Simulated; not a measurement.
**HOs2: a trial structure relaxed**

Aim: relax HOs2 from this start, cadmium chloride type (R-3m, No. 166), and see where it ends.

Program: an electronic-structure code. Level of theory: DFT PBE, scalar-relativistic, plane waves, PAW. These are calculated values, not measurements.

### 1 Starting point

The structure is trigonal, space group R-3m (No. 166). The conventional cell has a = 2.957 Å, b = 2.957 Å, c = 13.397 Å, α = 90.00°, β = 90.00°, γ = 120.00°. H (site symmetry -3m) has 6 Os at 2.04 Å as nearest neighbours. Os (site symmetry 3m) has 3 H at 2.04 Å as nearest neighbours.

Structure file:

```
CELL_PARAMETERS angstrom
1.47862 0.85368 4.46582
-1.47862 0.85368 4.46582
0.00000 -1.70737 4.46582
ATOMIC_POSITIONS crystal
H 0.00000 0.00000 0.00000
Os 0.75000 0.75000 0.75000
Os 0.25000 0.25000 0.25000
```

### 2 A first look at the start

File input.yaml:

```yaml
crystal:
  lattice:
    - [1.4786217191, 0.8536826475, 4.465815842]
    - [-1.4786217191, 0.8536826475, 4.465815842]
    - [0.0, -1.7073652951, 4.465815842]
  atoms:
    - { symbol: H, position: [0.0, 0.0, 0.0] }
    - { symbol: Os, position: [0.75, 0.75, 0.75] }
    - { symbol: Os, position: [0.25, 0.25, 0.25] }
basis:
  ecutwfc: 420
kpoints:
  mp_grid: { grid: [6, 6, 6] }
hamiltonian:
  xc: pbe
scf:
  occupations: { method: gaussian, width: 0.1 }
  lower_state_search: "off"
output:
  forces: true
  stress: true
  eigenvalues: true
```

Run with:

```bash
dft run input.yaml --threads 1 --pin off --max-ram 2560MiB --backend cpu --events-out ev --progress --plain --runs-dir out
```

What it wrote (excerpt; [...] marks lines left out):

```text
Warning: RAYON_NUM_THREADS=1 ignored (pool sized by the plan → 1); use --threads N
[...]
Pseudopotentials: kind: paw
Pseudopotential: H, paw, valence charge 1, recommended cutoff 420 eV (normal), H.paw
Pseudopotential: Os, paw, valence charge 16, recommended cutoff 420 eV (normal), Os.paw
Functional definition: PBE
[...]
Crystal: 3 atoms, lattice volume = 33.822 Å³
Basis set: ecut = 420 eV, 645 PW (Γ), FFT grids on a1−a3, a2−a3, a3, exchange–correlation on 40×40×64 points (8 copies of the dense FFT grid, shifted against one another)
Bands: 21, of which v1, the nominal top of the filled ones, is band 17 counted from 1 (16 counted from 0)
Symmetry: 12 space group operations
[...]
SCF iter   6: F=-22783.408046 eV  HF=-22783.408046 eV  |F-HF|=6.77e-10  |Δ(HF+E_count)|=   2.02e-8  Δρ=4.31e-6  dr2=5.66e-9  ethr=3.03e-10  ⟨swp⟩=4.9  Hψ=2251  notcnv=0
[...]
SCF converged after 6 iterations
Free energy (F): -22783.408046 eV
[...]
E sigma→0 (E₀):  -22783.399816 eV
Entropy (-TS):   -0.016460 eV (-5.487 meV/atom)
Fermi energy:    21.576204 eV
[...]
--- Forces (eV/Å), atoms counted from 1 ---
  atom   1  H     -0.00000000    -0.00000000     0.00000000
  atom   2  Os     0.00000000    -0.00000000     0.97301146
  atom   3  Os     0.00000000     0.00000000    -0.97301146
[...]
--- Stress (GPa, compression-positive) ---
      -30.919719       0.000000       0.000000
        0.000000     -30.919719      -0.000000
        0.000000      -0.000000     -10.051486
  P = ⅓ Tr σ = -23.9636 GPa (-239.636 kbar)
--- Band table (eV; the first three rows and the last of 32) ---
[... band rows left out ...]
[...]
```

Wall time 1.4 s (1 thread of Intel Xeon at 2.70GHz, shared host); peak memory 0.31 GiB.

The probe gives pressure -24.0 GPa, largest force 0.97 eV/Å, gap on this mesh none (metal). With stress or forces this large, a rough relaxation on a coarse mesh goes ahead of the careful one.

(Continued in part 2 of 3.)
